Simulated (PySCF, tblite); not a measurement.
# C₅H₁₄OSi₃: geometry, infrared bands and NMR shifts

Aim: predict the infrared bands and NMR shifts of C₅H₁₄OSi₃ (`[SiH3]/C=C/[Si@@H](O[SiH3])C1CC1`).

Computed with tblite 0.8.0 and PySCF 2.14.0, with density-fitted response routines of our own, on a single molecule in the gas phase. Atoms are numbered from 0 throughout.

## (1) Starting geometry

23 atoms, charge 0, multiplicity 1; geometry from: force field or distance geometry start.

Bonds of the start (Å): Si0–C1 1.85, C1–C2 1.34, C2–Si3 1.86, Si3–O4 1.64, O4–Si5 1.66, Si3–C6 1.89, C6–C7 1.50, C7–C8 1.51, C8–C6 1.51, Si0–H9 1.48, Si0–H10 1.48, Si0–H11 1.48, C1–H12 1.07, C2–H13 1.08, Si3–H14 1.49, Si5–H15 1.49, Si5–H16 1.47, Si5–H17 1.48, C6–H18 1.09, C7–H19 1.08, C7–H20 1.09, C8–H21 1.08, C8–H22 1.08.

## (2) Optimising the geometry with GFN2-xTB

The job: settings as JSON, then the geometry in Å.

```
{"job": {"kind": "relax", "xc": "GFN2-xTB", "basis": "xTB"}, "charge": 0, "multiplicity": 1}
Si     3.828100    -0.299300    -0.379800
C      1.986400    -0.145500    -0.312100
C      1.296100     0.520500     0.626400
Si    -0.556600     0.672000     0.678600
O     -1.191600     1.000400    -0.798300
Si    -1.236400     2.252100    -1.886700
C     -1.276400    -0.920600     1.408000
C     -2.687300    -1.304600     1.078500
C     -1.539700    -2.092400     0.496200
H      4.440900     0.539700     0.680400
H      4.211700    -1.713600    -0.178500
H      4.295200     0.149800    -1.707100
H      1.487400    -0.679100    -1.098200
H      1.780300     1.056000     1.430100
H     -0.893200     1.790200     1.601700
H     -1.852800     3.442400    -1.235600
H     -2.035400     1.861900    -3.062300
H      0.143900     2.582600    -2.322500
H     -0.919300    -1.136800     2.416300
H     -3.272800    -0.696500     0.400200
H     -3.291400    -1.778100     1.851800
H     -1.366200    -3.085100     0.881000
H     -1.355500    -1.988900    -0.557900
```

Started as:

```bash
OMP_NUM_THREADS=1 python probes_run.py task.json out
```

One launch serves the whole session: the jobs run in the order shown.

**Question.** This job is followed by: GFN2-xTB harmonic vibrations, gas phase; GIAO PBE0/pcSseg-1 NMR shielding, non-relativistic, gas phase. What will the session give for the following? strongest single infrared mode (GFN2-xTB); zero-point energy (GFN2-xTB); ¹³C shifts against TMS (PBE0/pcSseg-1); ¹H shifts against TMS (PBE0/pcSseg-1, means over atoms taken as alike); ²⁹Si shifts against TMS (PBE0/pcSseg-1); ¹⁷O shifts against H2O (PBE0/pcSseg-1); surface potential, least and greatest.

**Answer**, as computed:

```
                                                              quantity                                                            value
                             strongest single infrared mode (GFN2-xTB)                                            2237 cm⁻¹, 880 km/mol
                                          zero-point energy (GFN2-xTB)                                                   102.6 kcal/mol
                                ¹³C shifts against TMS (PBE0/pcSseg-1)                                 161.0, 149.0, 3.4, 1.9, -0.8 ppm
¹H shifts against TMS (PBE0/pcSseg-1, means over atoms taken as alike)  7.09, 6.87, 5.29, 5.17, 4.27, 0.72, 0.60, 0.48, 0.25, -0.38 ppm
                               ²⁹Si shifts against TMS (PBE0/pcSseg-1)                                          -21.5, -42.9, -71.4 ppm
                                ¹⁷O shifts against H2O (PBE0/pcSseg-1)                                                          4.4 ppm
                                 surface potential, least and greatest                                               -0.53 V and 1.22 V
```

In words: Over 202 steps the energy fell by 0.310 eV; of the close pairs, O4–Si5 changed most, 1.659 to 1.616 Å. All 63 modes are real, so the xTB geometry is a minimum. The strongest single mode, at 2237 cm⁻¹, moves mainly H14. GFN2-xTB is a fitted tight-binding method: band positions and strengths are rough. Its intensities can rank the bands wrongly. At PBE0/pcSseg-1, counted by nearest atom on the grid, the HOMO lies on C1, C2, C6 about 18 % each; C7 8 %, the LUMO on C1, C2 about 31 % each; H12, H13 about 7 % each.

Wall time with 23 atoms in the input: PBE0/pcSseg-1 NMR shielding in PySCF, 2.3 min, on one thread of Arm Neoverse N1. The hosts were shared, so the times are rough.
